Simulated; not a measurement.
# Ta2InSe4: the cost of one run

Program: an electronic-structure code. Level of theory: DFT PBE, scalar-relativistic, plane waves, PAW. These are calculated values, not measurements.

**1. The starting structure**

It takes space group P-6m2 (No. 187, hexagonal). Conventional cell: a = 3.441 Å, b = 3.441 Å, c = 32.658 Å, α = 90.00°, β = 90.00°, γ = 120.00°. Se (site symmetry 3m) is surrounded by 3 Ta at 2.59 Å. Ta (site symmetry 3m) is surrounded by 6 Se at 2.59 Å. Se (site symmetry 3m) has 3 Ta at 2.59 Å and 1 In at 3.02 Å as nearest neighbours. In (site symmetry -6m2) is surrounded by 2 Se at 3.02 Å and 6 In at 3.44 Å.

Coordinates:

```
CELL_PARAMETERS angstrom
3.44098 0.00000 0.00000
-1.72049 2.97998 0.00000
0.00000 0.00000 32.65849
ATOMIC_POSITIONS crystal
Se 0.33333 0.66667 0.30620
Ta 0.66667 0.33333 0.35688
Se 0.33333 0.66667 0.40757
In 0.33333 0.66667 0.50000
Se 0.33333 0.66667 0.59243
Ta 0.66667 0.33333 0.64312
Se 0.33333 0.66667 0.69380
```

Slab cut from the bulk at the bulk's listed lattice constants, lower half held.

**2. Relaxing the atoms**

The input, input.yaml:

```yaml
crystal:
  lattice:
    - [3.44097921, 0.0, 0.0]
    - [-1.7204896, 2.97997541, 0.0]
    - [0.0, 0.0, 32.6584869645]
  atoms:
    - { symbol: Se, position: [0.33333333, 0.66666666, 0.3061991209] }
    - { symbol: Ta, position: [0.66666667, 0.33333334, 0.356884125] }
    - { symbol: Se, position: [0.33333333, 0.66666666, 0.4075691197] }
    - { symbol: In, position: [0.33333333, 0.66666666, 0.5] }
    - { symbol: Se, position: [0.33333333, 0.66666666, 0.5924308803] }
    - { symbol: Ta, position: [0.66666667, 0.33333334, 0.643115875] }
    - { symbol: Se, position: [0.33333333, 0.66666666, 0.6938008791] }
basis:
  ecutwfc: 420
  fft_grid_basis: typed
kpoints:
  mp_grid: { grid: [9, 9, 1] }
hamiltonian:
  xc: pbe
scf:
  occupations: { method: gaussian, width: 0.05 }
output:
  forces: true
  eigenvalues: true
efield:
  axis: 3
  dipole_correction: true
  ramp_width: 0.04
relax:
  adjacent_minimum: "off"
  f_tol: 0.04
  max_steps: 40
  constraints: [{ sites: [0, 1, 2] }]
```

Run with:

```
$ dft run input.yaml --threads 1 --pin off --max-ram 2211MiB --backend cpu --events-out ev --progress --plain --runs-dir out
```

What time and memory should one allow on 1 thread of Arm Neoverse V1, shared host?

About 1.9 min, with a peak of 0.6 GiB.
